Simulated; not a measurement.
# SiIrRu3: one candidate of a structure search

Aim: relax a trial structure of SiIrRu3 and see where it ends.

Method: DFT PBE, scalar-relativistic, plane waves, PAW.

## Step 1: The structure to begin with

It takes space group P6/mmm (No. 191, hexagonal). Conventional cell: a = 3.278 Å, b = 3.278 Å, c = 4.838 Å, α = 90.00°, β = 90.00°, γ = 120.00°. Si (site symmetry 6/mmm) has 6 Ru at 1.64 Å as nearest neighbours. Ru (site symmetry mmm) is surrounded by 2 Si at 1.64 Å and 4 Ru at 1.64 Å. Ir (site symmetry 6/mmm) is surrounded by 2 Si at 2.42 Å.

As a file:

```xyz
5
Lattice="3.2783 0.0000 0.0000 -1.6392 2.8391 0.0000 0.0000 0.0000 4.8379" Properties=species:S:1:pos:R:3 pbc="T T T"
Si    0.0000    0.0000    2.4190
Ru    1.6392    0.0000    2.4190
Ru   -0.8196    1.4196    2.4190
Ru    0.8196    1.4196    2.4190
Ir    0.0000    0.0000    0.0000
```

The cell is invented: random cell by space group and Wyckoff sites (P6/mmm, No. 191). Its size is a rough estimate.

## Step 2: Probe: one point on a coarse mesh

input.yaml reads:

```yaml
crystal:
  lattice:
    - [3.27834294, 0.0, 0.0]
    - [-1.63917147, 2.83912827, 0.0]
    - [0.0, 0.0, 4.83790117]
  atoms:
    - { symbol: Si, position: [0.0, 0.0, 0.5] }
    - { symbol: Ru, position: [0.5, 0.0, 0.5] }
    - { symbol: Ru, position: [0.0, 0.5, 0.5] }
    - { symbol: Ru, position: [0.5, 0.5, 0.5] }
    - { symbol: Ir, position: [0.0, 0.0, 0.0] }
basis:
  ecutwfc: 420
kpoints:
  mp_grid: { grid: [6, 6, 4] }
hamiltonian:
  xc: pbe
scf:
  occupations: { method: gaussian, width: 0.1 }
  lower_state_search: "off"
output:
  forces: true
  stress: true
  eigenvalues: true
```

Command:

```sh
dft run input.yaml --threads 1 --pin off --max-ram 2560MiB --backend cpu --events-out ev --progress --plain --runs-dir out
```

What it wrote, shortened:

```text
[...]
SCF converged after 9 iterations
Free energy (F): -30063.906228 eV
[...]
E sigma→0 (E₀):  -30063.896933 eV
Entropy (-TS):   -0.018590 eV (-3.718 meV/atom)
Fermi energy:    34.874804 eV
[...]
--- Forces (eV/Å), atoms counted from 1 ---
  atom   1  Si     0.00000000    -0.00000000     0.00000000
  atom   2  Ru     0.00000000    -0.00000000     0.00000000
  atom   3  Ru     0.00000000    -0.00000000     0.00000000
  atom   4  Ru     0.00000000     0.00000000     0.00000000
  atom   5  Ir    -0.00000000    -0.00000000     0.00000000
[...]
--- Stress (GPa, compression-positive) ---
     1685.314199       0.000000       0.000000
        0.000000    1685.314199       0.000000
        0.000000       0.000000      36.784291
  P = ⅓ Tr σ = 1135.8042 GPa (11358.042 kbar)
--- Band table (eV; the first three rows and the last of 21) ---
[...]
```

Run time: 2.2 s. Hardware: 1 thread of Intel Xeon Platinum 8488C (Sapphire Rapids), shared host; peak memory 0.41 GiB.

Read-out: pressure 1135.8 GPa, largest force 0.00 eV/Å, gap on this mesh none (metal). A guess like this is first relaxed loosely on the coarse mesh.

[end of part 1 of 3]
